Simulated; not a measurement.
# BAs2: a trial structure relaxed, part 4 of 4

Aim: relax a trial structure of BAs2 and see where it ends.

DFT PBE, scalar-relativistic, plane waves, PAW.

### 6 The same system, input altered

input.yaml reads:

```yaml
crystal:
  lattice:
    - [4.6153010506, 0.0, 0.0]
    - [-2.3076505253, 3.9969679559, 0.0]
    - [0.0, 0.0, 2.6600221213]
  atoms:
    - { symbol: B, position: [0.0, 0.0, 0.5] }
    - { symbol: As, position: [0.3333333333, 0.6666666667, 0.0] }
    - { symbol: As, position: [0.6666666667, 0.3333333333, 0.0] }
basis:
  ecutwfc: 420
kpoints:
  mp_grid: { grid: [12, 12, 18] }
hamiltonian:
  xc: pbe
scf:
  occupations: { method: methfessel_paxton, width: 5.0 }
  max_iter: 100
output:
  forces: true
  eigenvalues: true
  stress: true
```

Started as:

```
> dft run input.yaml --threads 1 --pin off --max-ram 2560MiB --backend cpu --events-out ev --progress --plain --runs-dir out
```

The log of the run, cut to the lines that bear on the results:

```text
Warning: RAYON_NUM_THREADS=1 ignored (pool sized by the plan → 1); use --threads N
band count auto-derived: 39 (N_el = 33.0; filled up to band 17; 21 by the electrons, moments and atoms)
[...]
Pseudopotentials: kind: paw
Pseudopotential: B, paw, valence charge 3, recommended cutoff 420 eV (normal), B.paw
Pseudopotential: As, paw, valence charge 15, recommended cutoff 420 eV (normal), As.paw
Functional definition: PBE
[...]
Crystal: 3 atoms, lattice volume = 49.070 Å³
[...]
Fermi energy:    10.914686 eV
[...]
--- Forces (eV/Å), atoms counted from 1 ---
  atom   1  B      0.00000000    -0.00000000     0.00000000
  atom   2  As     0.00000000     0.00000000     0.00000000
  atom   3  As     0.00000000    -0.00000000     0.00000000
[...]
--- Stress (GPa, compression-positive) ---
        3.100741       0.000000       0.000000
       -0.000000       3.100741       0.000000
        0.000000       0.000000       2.391814
  P = ⅓ Tr σ = 2.8644 GPa (28.644 kbar)
--- Band table (eV; the first three rows and the last of 190) ---
[...]
```

Wall time 26 s (1 thread of Intel Xeon at 2.50GHz (Skylake/Cascade Lake), shared host); peak memory 0.53 GiB.

### 7 Can this result be trusted?

The program finished normally. Convergence says nothing about whether the input makes sense.

The suspect setting: scf.occupations.method is methfessel_paxton; scf.occupations.width is 5.0. Occupations are smeared over electronvolts, wider than many features of the bands.

The way back: set scf.occupations.method to gaussian and scf.occupations.width to 0.1.

| run | ending | energy change | pressure (GPa) | gap (eV) | force (eV/Å) | cycles | time |
| --- | --- | --- | --- | --- | --- | --- | --- |
| step 5 | converged | 0 | 0.0 | 0.00 | 0.00 | - | 2.5 min |
| altered | converged | +72.4 meV/atom (σ→0) | 2.9 | 0.00 | 0.00 | 7 | 26 s |

Changing the smearing moves the energy by +72.4 meV/atom (σ→0 values), and the pressure goes from 0.0 to 2.9 GPa.

### 8 Outcome

This closing draws on all 4 parts. Changes of volume or cell count from the first structure of part 1.

```
                              quantity                                                                       value
symmetry at the end (tolerance 0.05 Å)                                                space group P6/mmm (No. 191)
                     conventional cell  a = 4.615 Å, b = 4.615 Å, c = 2.660 Å, α = 90.00°, β = 90.00°, γ = 120.00°
                                volume                                                               16.36 Å³/atom
              energy over the elements                                                               +1.34 eV/atom
                       gap on the mesh                                                                none (metal)
```

What this shows: The space group P6/mmm (No. 191) is kept, and the volume per atom shrinks by 15.6 % from the first guess. The formation energy is positive, so the separate elements lie lower. No finished test with a distortion of lower symmetry is shown, so the end may be a saddle point.
